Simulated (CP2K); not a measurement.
# C4H6Ge (SMILES C1=[CH][GeH2][CH]=C1), run twice

Aim: energy and forces of C4H6Ge at PM3.

Program for the calculation: CP2K 2026.2.

4 further runs of the same task are left out: 2 that didn't finish, 2 set aside as unsound or not needed.

## 1. Starting point

C4H6Ge has 11 atoms, charge 0, and is taken as a singlet. As SMILES, `C1=[CH][GeH2][CH]=C1`. Geometry: relaxed at PBE0-D4/def2-TZVP.

Bond lengths: C1–C2 1.339 Å, C2–Ge3 1.943 Å, Ge3–C4 1.943 Å, C1–C5 1.476 Å, C4–C5 1.339 Å, C1–H6 1.087 Å, C2–H7 1.082 Å, Ge3–H8 1.538 Å, Ge3–H9 1.538 Å, C4–H10 1.082 Å, C5–H11 1.087 Å. Some angles: C1–C2–Ge3 107.1°, C2–C1–C5 118.1°, C2–Ge3–C4 89.5°, Ge3–C4–C5 107.1°, C1–C5–C4 118.1°, C1–C2–H7 123.0°, Ge3–C2–H7 129.9°, C2–C1–H6 122.8°, C5–C1–H6 119.1°, C2–Ge3–H8 114.3°.

## 2. First attempt

Contents of molecule.xyz:

```xyz
11

C     -1.236000     0.071600    -0.529400
C     -1.063600    -0.599000     0.616300
Ge     0.824200    -0.493600     1.063000
C      1.129400     0.556300    -0.542900
C     -0.053400     0.694700    -1.154600
H     -2.204600     0.174200    -1.012500
H     -1.874400    -1.085600     1.142000
H      1.548300    -1.850300     1.080400
H      1.124700     0.251600     2.374300
H      2.046400     0.979700    -0.930700
H     -0.175300     1.243400    -2.085200
```

Contents of qs.inp:

```
&GLOBAL
  PROJECT qs
  RUN_TYPE ENERGY_FORCE
  PRINT_LEVEL MEDIUM
&END

&FORCE_EVAL
  METHOD Quickstep
  &DFT
    CHARGE 1
    # Quickstep
    &QS
      METHOD PM3
      EPS_DEFAULT 1.0E-10
      &SE
        &COULOMB
          CUTOFF [angstrom] 50
          RC_RANGE [angstrom] 0
        &END
        &EXCHANGE
          CUTOFF [angstrom] 50
          RC_RANGE [angstrom] 0
        &END
      &END
    &END
    &POISSON
      PERIODIC NONE
      POISSON_SOLVER ANALYTIC
    &END
    # SCF settings
    &SCF
      SCF_GUESS ATOMIC
      EPS_SCF 1.0E-06
      MAX_SCF 80
      &DIAGONALIZATION
        ALGORITHM STANDARD
      &END
      &MIXING
        METHOD DIRECT_P_MIXING
        ALPHA 0.4
      &END
    &END
    # extra output
    &PRINT
      &MOMENTS
        PERIODIC F
        REFERENCE COM
        MAX_MOMENT 1
      &END
      &MO ON
        ENERGIES T
        OCCUPATION_NUMBERS T
        NDIGITS 6
        &EACH
          QS_SCF 0
        &END
        ADD_LAST NUMERIC
      &END
      &HIRSHFELD OFF
      &END
    &END
  &END
  # structure
  &SUBSYS
    &CELL
      ABC 16.3 15.1 16.5
      PERIODIC NONE
    &END
    &TOPOLOGY
      COORD_FILE_NAME molecule.xyz
      COORD_FILE_FORMAT XYZ
      &CENTER_COORDINATES
      &END
    &END
  &END
  &PRINT
    &FORCES ON
    &END
  &END
&END
```

The run is started by

```
$ OMP_NUM_THREADS=1 cp2k.psmp -i qs.inp -o qs.out
```

What it wrote:

```text
CP2K| version string:                                       CP2K version 2026.2
 CP2K| Input file name                                                    qs.inp

 GLOBAL| Basis set file name                                           BASIS_SET
 GLOBAL| Potential file name                                           POTENTIAL
 GLOBAL| Coordinate file name                                       molecule.xyz
 GLOBAL| Method name                                                        CP2K
 GLOBAL| Project name                                                         qs
 GLOBAL| Run type                                                   ENERGY_FORCE
 GLOBAL| FFT library                                                       FFTW3
 GLOBAL| Diagonalization library                                       ScaLAPACK
 GLOBAL| Global print level                                               MEDIUM
 GLOBAL| Total number of message passing processes                             1
 GLOBAL| Number of threads for this process                                    1
 GLOBAL| CPU model name                                                  UNKNOWN

 CELL| Volume [angstrom^3]:                                          4061.145000
 CELL| Vector a [angstrom]:      16.300     0.000     0.000   |a| =    16.300000
 CELL| Vector b [angstrom]:       0.000    15.100     0.000   |b| =    15.100000
 CELL| Vector c [angstrom]:       0.000     0.000    16.500   |c| =    16.500000
 CELL| Angle (b,c), alpha [degree]:                                    90.000000
 CELL| Angle (a,c), beta  [degree]:                                    90.000000
 CELL| Angle (a,b), gamma [degree]:                                    90.000000
 CELL| Numerically orthorhombic:                                             YES
 CELL| Periodicity                                                          NONE

 GENERATE|  Preliminary Number of Bonds generated:                             0
 GENERATE|  Achieved consistency in connectivity generation.

                                   2008 - 2015

 SEMIEMPIRICAL|                             Coulomb Integral cutoff/taper values
 SEMIEMPIRICAL| Cutoff [a.u.]                                             94.486
 SEMIEMPIRICAL| Taper  [a.u.]                                             94.486
 SEMIEMPIRICAL| Range  [a.u.]                                              0.000

 SEMIEMPIRICAL|                            Exchange Integral cutoff/taper values
 SEMIEMPIRICAL| Cutoff [a.u.]                                             94.486
 SEMIEMPIRICAL| Taper  [a.u.]                                             94.486
 SEMIEMPIRICAL| Range  [a.u.]                                              0.000

 *******************************************************************************
 *   ___                                                                       *
 *  /   \                                                                      *
 * [ABORT]                                                                     *
 *  \___/            Use the LSD option for an odd number of electrons         *
 *    |                                                                        *
 *  O/|                                                                        *
 * /| |                                                                        *
 * / \                                                   qs_environment.F:2033 *
 *******************************************************************************

 ===== Routine Calling Stack =====

            2 qs_init_subsys
            1 CP2K

Program received signal SIGABRT: Process abort signal.

Backtrace for this error:
#0  0x5bd51610f957 in ???
#1  0x5bd5369c4cac in __pthread_kill_implementation
#2  0x5bd53696bfb7 in raise
#3  0x5bd536955d37 in abort
#4  0x5bd5167e2d83 in ???
#5  0x5bd5167e4297 in ???
#6  0x5bd5167e4497 in ???
#7  0x5bd5163b2323 in ???
#8  0x5bd5163b5af3 in ???
#9  0x5bd5161b546f in ???
#10  0x5bd516a96783 in ???
#11  0x5bd516a99d0b in ???
#12  0x5bd5161b0db3 in ???
#13  0x5bd5161aef13 in ???
#14  0x5bd536956573 in __libc_start_call_main
#15  0x5bd536956657 in __libc_start_main_impl
#16  0x5bd5161af06f in ???
#17  0xffffffffffffffff in ???
```

Wall time 0.34 s (1 thread of Arm Neoverse N1, shared host); peak memory 0.13 GiB.

## 3. What went wrong

The run ended with an error.

The log says `\___/            Use the LSD option for an odd number of electrons`. Cause: the electron count doesn't fit the spin or reference typed: an even count needs an odd multiplicity, an odd count an even one. To mend it: charge 0 in place of 1. That is the species meant; for the charge typed, the multiplicity would have to change.

## 4. The mended input

molecule.xyz is that of step 2.

Contents of run.inp:

```
&GLOBAL
  PROJECT run
  RUN_TYPE ENERGY_FORCE
  PRINT_LEVEL MEDIUM
&END GLOBAL

&FORCE_EVAL
  METHOD QS
  &DFT
    ! Quickstep
    &QS
      METHOD PM3
      EPS_DEFAULT 1.0E-10
      &SE
        &COULOMB
          CUTOFF [angstrom] 50
          RC_RANGE [angstrom] 0
        &END COULOMB
        &EXCHANGE
          CUTOFF [angstrom] 50
          RC_RANGE [angstrom] 0
        &END EXCHANGE
      &END SE
    &END QS
    ! cluster boundary conditions
    &POISSON
      PERIODIC NONE
      POISSON_SOLVER ANALYTIC
    &END POISSON
    &SCF
      SCF_GUESS ATOMIC
      EPS_SCF 1.0E-06
      MAX_SCF 80
      &DIAGONALIZATION
        ALGORITHM STANDARD
      &END DIAGONALIZATION
      &MIXING
        METHOD DIRECT_P_MIXING
        ALPHA 0.4
      &END MIXING
    &END SCF
    ! extra output
    &PRINT
      &MOMENTS
        PERIODIC F
        REFERENCE COM
        MAX_MOMENT 1
      &END MOMENTS
      &MO ON
        ENERGIES T
        OCCUPATION_NUMBERS T
        NDIGITS 6
        &EACH
          QS_SCF 0
        &END EACH
        ADD_LAST NUMERIC
      &END MO
      &HIRSHFELD OFF
      &END HIRSHFELD
    &END PRINT
  &END DFT
  &SUBSYS
    &CELL
      ABC 16.3 15.1 16.5
      PERIODIC NONE
    &END CELL
    &TOPOLOGY
      COORD_FILE_NAME molecule.xyz
      COORD_FILE_FORMAT XYZ
      &CENTER_COORDINATES
      &END CENTER_COORDINATES
    &END TOPOLOGY
  &END SUBSYS
  &PRINT
    &FORCES ON
    &END FORCES
  &END PRINT
&END FORCE_EVAL
```

The run is started by

```
$ OMP_NUM_THREADS=1 cp2k.psmp -i run.inp > run.out 2>&1
```

What it wrote:

```text
CP2K| version string:                                       CP2K version 2026.2
[...]
 GLOBAL| Method name                                                        CP2K
[...]
 GLOBAL| Run type                                                   ENERGY_FORCE
[...]
                             - Atoms:                                         11
[...]
                             - Spherical basis functions:                     26
[...]
 Number of electrons:                                                         26
[...]
     1 P_Mix/Diag. 0.40E+00    0.0     0.71664436       -16.7665159977 -1.68E+01
[...]
    17 DIIS/Diag.  0.64E-07    0.0     0.00000027       -23.9580683216 -1.10E-12
  *** SCF run converged in    17 steps ***
  Core-core repulsion energy [eV]:                           1644.23695539494815
  Core Hamiltonian energy [eV]:                              -974.69164746388378
  Two-electron integral energy [eV]:                        -2642.95500298565048
  Electronic energy [eV]:                                   -2296.16914895670880
  Total energy [eV]:                                         -651.93219356176076
  Atomic reference energy [eV]:                               654.45438464771564
  Heat of formation [kcal/mol]:                                58.16311278710262
[...]
 SE_DIPOLE| Moment [Debye]          0.03507695      -0.02132421       0.04495295
 SE_DIPOLE| Derivative [a.u.]       0.00000000       0.00000000       0.00000000
 ENERGY| Total FORCE_EVAL ( QS ) energy [hartree]            -23.958068321640553
 FORCES| Atomic forces [hartree/bohr]
 FORCES|   Atom     x               y               z               |f|
 FORCES|      1  1.66947297E-02  1.23409836E-03  3.48319595E-03   1.70988202E-02
 FORCES|      2  2.26303103E-03  3.71831171E-03 -5.26792932E-03   6.83361037E-03
 FORCES|      3 -3.23274456E-03  1.91554971E-03 -4.21279283E-03   5.64513875E-03
 FORCES|      4 -6.85594392E-03 -1.00983039E-03 -5.94861001E-04   6.95539964E-03
 FORCES|      5 -3.08504220E-03 -9.30934924E-03  1.41300691E-02   1.72000093E-02
 FORCES|      6 -3.32253338E-03  1.22574773E-03 -3.09310781E-03   4.70202101E-03
 FORCES|      7  3.61294459E-03 -1.63526625E-03  3.81862753E-03   5.50539559E-03
 FORCES|      8 -4.60340457E-03  8.08839546E-03 -6.38432871E-04   9.32850852E-03
 FORCES|      9 -2.15207456E-03 -4.05295408E-03 -8.11289689E-03   9.32078095E-03
 FORCES|     10  2.66698677E-03 -2.12296630E-03  4.32462116E-03   5.50655541E-03
 FORCES|     11 -1.98594886E-03  1.94826329E-03 -3.83649301E-03   4.73902958E-03
 FORCES| Sum     1.31838984E-15  2.35922393E-16 -1.80411242E-16
 FORCES| Total atomic force                                       1.35142864E-15
[...]
```

It took 0.42 s on 1 thread of Arm Neoverse N1, shared host; peak memory 0.14 GiB.

## 5. Summary of results

At PM3:

| quantity | value |
| --- | --- |
| total energy | -23.95807 Eh |
| dipole moment | 0.06 D |
| HOMO energy | -9.47 eV |
| heat of formation at this unrelaxed shape | 58.2 kcal/mol |
| largest force on an atom | 0.884 eV/Å |

In words: The largest force is 0.88 eV/Å: the shape isn't a stationary point for this species at this level.
